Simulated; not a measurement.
**MnRh: a scan of the volume**

Aim, for MnRh: follow energy and moments against volume.

Method: DFT PBE, scalar-relativistic, plane waves, PAW.

### Step 1. The structure to begin with

Symmetry: Pm-3m, No. 221, cubic system. The conventional cell has a = 3.044 Å, b = 3.044 Å, c = 3.044 Å, α = 90.00°, β = 90.00°, γ = 90.00°. Mn (site symmetry m-3m) is surrounded by 8 Rh at 2.64 Å. Rh (site symmetry m-3m) has 8 Mn at 2.64 Å as nearest neighbours.

As a file:

```xyz
2
Lattice="3.0440 0.0000 0.0000 0.0000 3.0440 0.0000 0.0000 0.0000 3.0440" Properties=species:S:1:pos:R:3 pbc="T T T"
Mn    0.0000    0.0000    0.0000
Rh    1.5220    1.5220    1.5220
```

The structure comes from the Crystallography Open Database; it is used as listed.

### Step 2. The base run, which the others are set against

Input file input.yaml:

```yaml
crystal:
  lattice:
    - [3.044, 0.0, 0.0]
    - [0.0, 3.044, 0.0]
    - [0.0, 0.0, 3.044]
  atoms:
    - { symbol: Mn, position: [0.0, 0.0, 0.0], spin: 3.82 }
    - { symbol: Rh, position: [0.5, 0.5, 0.5], spin: 0.67 }
basis:
  ecutwfc: 420
kpoints:
  mp_grid: { grid: [14, 14, 14] }
hamiltonian:
  xc: pbe
scf:
  occupations: { method: gaussian, width: 0.1 }
output:
  forces: true
  stress: true
  eigenvalues: true
  populations: true
magnetization:
  spin_polarized: true
```

Its results, from an earlier run: -5151.0235 eV/atom at zero smearing, pressure -2.03 GPa, largest force 0.000 eV/Å, no gap on the mesh, site moments Mn +3.48, Rh +0.53 μB, in 11 SCF cycles and 11 s.

### Step 3. V/V0 = 0.8, start: ferromagnetic

Input file input.yaml:

```yaml
crystal:
  lattice:
    - [2.8257992819, 0.0, 0.0]
    - [0.0, 2.8257992819, 0.0]
    - [0.0, 0.0, 2.8257992819]
  atoms:
    - { symbol: Mn, position: [0.0, 0.0, 0.0], spin: 4.0 }
    - { symbol: Rh, position: [0.5, 0.5, 0.5] }
basis:
  ecutwfc: 420
kpoints:
  mp_grid: { grid: [14, 14, 14] }
hamiltonian:
  xc: pbe
scf:
  occupations: { method: gaussian, width: 0.1 }
  lower_state_search: "off"
output:
  forces: true
  stress: true
  eigenvalues: true
  populations: true
  write_density: true
  write_potential: true
  elf: true
  volumetric_format: npy
magnetization:
  spin_polarized: true
```

On the command line:

```sh
> dft run input.yaml --threads 1 --pin off --max-ram 2560MiB --backend cpu --events-out ev --progress --plain --runs-dir out
```

### Step 4. V/V0 = 0.86, start: ferromagnetic

Edit input.yaml of step 3 so:

```diff
@@ -2,5 +2,5 @@
   lattice:
-    - [2.8257992819, 0.0, 0.0]
-    - [0.0, 2.8257992819, 0.0]
-    - [0.0, 0.0, 2.8257992819]
+    - [2.8947482397, 0.0, 0.0]
+    - [0.0, 2.8947482397, 0.0]
+    - [0.0, 0.0, 2.8947482397]
   atoms:
@@ -22,6 +22,2 @@
   populations: true
-  write_density: true
-  write_potential: true
-  elf: true
-  volumetric_format: npy
 magnetization:
```

### Step 5. V/V0 = 0.92, start: ferromagnetic

Edit input.yaml of step 4 so:

```diff
@@ -2,5 +2,5 @@
   lattice:
-    - [2.8947482397, 0.0, 0.0]
-    - [0.0, 2.8947482397, 0.0]
-    - [0.0, 0.0, 2.8947482397]
+    - [2.960560387, 0.0, 0.0]
+    - [0.0, 2.960560387, 0.0]
+    - [0.0, 0.0, 2.960560387]
   atoms:
```

### Step 6. V/V0 = 0.96, start: ferromagnetic

Edit input.yaml of step 5 so:

```diff
@@ -2,5 +2,5 @@
   lattice:
-    - [2.960560387, 0.0, 0.0]
-    - [0.0, 2.960560387, 0.0]
-    - [0.0, 0.0, 2.960560387]
+    - [3.0028598217, 0.0, 0.0]
+    - [0.0, 3.0028598217, 0.0]
+    - [0.0, 0.0, 3.0028598217]
   atoms:
```

### Step 7. V/V0 = 1.04, start: ferromagnetic

Edit input.yaml of step 6 so:

```diff
@@ -2,5 +2,5 @@
   lattice:
-    - [3.0028598217, 0.0, 0.0]
-    - [0.0, 3.0028598217, 0.0]
-    - [0.0, 0.0, 3.0028598217]
+    - [3.0840572252, 0.0, 0.0]
+    - [0.0, 3.0840572252, 0.0]
+    - [0.0, 0.0, 3.0840572252]
   atoms:
```

### Step 8. V/V0 = 1.1, start: ferromagnetic

Edit input.yaml of step 7 so:

```diff
@@ -2,5 +2,5 @@
   lattice:
-    - [3.0840572252, 0.0, 0.0]
-    - [0.0, 3.0840572252, 0.0]
-    - [0.0, 0.0, 3.0840572252]
+    - [3.1422606714, 0.0, 0.0]
+    - [0.0, 3.1422606714, 0.0]
+    - [0.0, 0.0, 3.1422606714]
   atoms:
```

### Step 9. V/V0 = 1.18, start: ferromagnetic

Edit input.yaml of step 8 so:

```diff
@@ -2,5 +2,5 @@
   lattice:
-    - [3.1422606714, 0.0, 0.0]
-    - [0.0, 3.1422606714, 0.0]
-    - [0.0, 0.0, 3.1422606714]
+    - [3.2166611752, 0.0, 0.0]
+    - [0.0, 3.2166611752, 0.0]
+    - [0.0, 0.0, 3.2166611752]
   atoms:
```

(Steps that only read results are left out.)

**Question.** What does this series show? Wanted: lowest point, start “ferromagnetic”.

As calculated:

| quantity | value |
| --- | --- |
| lowest point, start “ferromagnetic” | V/V0 = 1.00 |

What this shows: For the start “ferromagnetic” the lowest point lies at V/V0 = 1.00. The pressure passes through zero near V/V0 = 0.990, about 13.96 Å³/atom. The largest site moment goes from 3.02 μB at the smallest volume to 3.81 μB at the largest, growing as the bands narrow.

Time and hardware: 8 of the runs behind this (PBE single point; inputs of 2 atoms) took 7.7 to 12 s of wall time each (median 9.3 s), on one thread of Arm Neoverse V2. The hosts were shared, and the program was a development build.
